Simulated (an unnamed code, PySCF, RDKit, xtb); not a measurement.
# CH6FGaN+: a search for the lowest isomer

Task: start from the formula CH6FGaN+ (charge +1), draw up candidate structures, narrow them down in stages, and characterise the one that lies lowest at 298.15 K.

Plan: many cheap relaxations first (GFN2-xTB), then density-functional screening, relaxation at B3LYP-D3(BJ)/def2-SVP, vibrations and a final energy. The numbers are computed, not measured.

6 further runs of the same task are left out: 6 set aside as unsound or not needed.

## (1) Drawing up candidates

A program enumerates the bonding patterns with one Lewis structure each (two rings at most, one unusual centre or charged pair), with their diastereomers. O–O, O–halogen and N–halogen bonds and N–N–N chains are not drawn. That gives 6 candidates.

```tsv
label	SMILES	spin
c203	[NH3+][GaH][CH2]F	singlet
c212	[NH3+][C@H](F)[GaH2]	singlet
c291	[NH3+][CH2][GaH][F]	singlet
c365	C[NH2+][GaH][F]	singlet
c421	FC[NH2+][GaH2]	singlet
c479	[CH3][Ga]([NH3+])[F]	singlet
```

Candidates are built by distance geometry, with a force field where one applies, in up to four conformers (letters a to d). 2 starts with atoms placed at random are added, to find patterns that the rules miss.

Q: Predict the outcome of this search (final energies at CCSD(T)/def2-SVP + MP2/def2-TZVPP - MP2/def2-SVP).

| quantity | value |
| --- | --- |
| lowest structure found | [CH3][Ga]([NH3+])[F], singlet, Cs |
| next finalist | C[NH2+][GaH][F], singlet, 20.2 kcal/mol higher in G |
| share at equilibrium, among the finalists | 100.0 % |
| harmonic wavenumbers, lowest and highest (B3LYP-D3(BJ)/def2-SVP) | 21 and 3508 cm⁻¹ |
| rotational constants, same geometry | 0.2105, 0.1384, 0.08606 cm⁻¹ |
| HOMO energy (PBE0/def2-TZVPD) | -14.47 eV |
| LUMO energy (PBE0/def2-TZVPD) | -5.95 eV |
| HOMO–LUMO gap (PBE0/def2-TZVPD) | 8.51 eV |
| lowest excitation (TD-B3LYP/def2-SVPD) | 6.89 eV (f = 0.023) |
| strongest of the states computed, same level | 7.47 eV (f = 0.261) |
| lowest triplet excitation, same level, Tamm-Dancoff | 6.23 eV |
| vertical ionisation energy | 16.71 eV |
| vertical recombination energy (electron added) | 4.36 eV |
| vertical triplet less singlet | +6.38 eV |

The search ends on `[CH3][Ga]([NH3+])[F]`. The margin of 20.2 kcal/mol over the next finalist is beyond the usual error of the last level; it says nothing of structures that weren't ranked. GFN2-xTB, r2SCAN-D4/def2-SVP, B3LYP-D3(BJ)/def2-SVP, HF/def2-SVP and MP2/def2-SVP already put its bonding pattern lowest among the structures in one piece; HF/STO-3G favours the singlet C[NH2+][GaH][F]. One minimum inside the window was never screened. Lowest found is not proven lowest: the search is finite, and each finalist counts with one conformer. Patterns outside the rules of the enumeration were met only by chance.
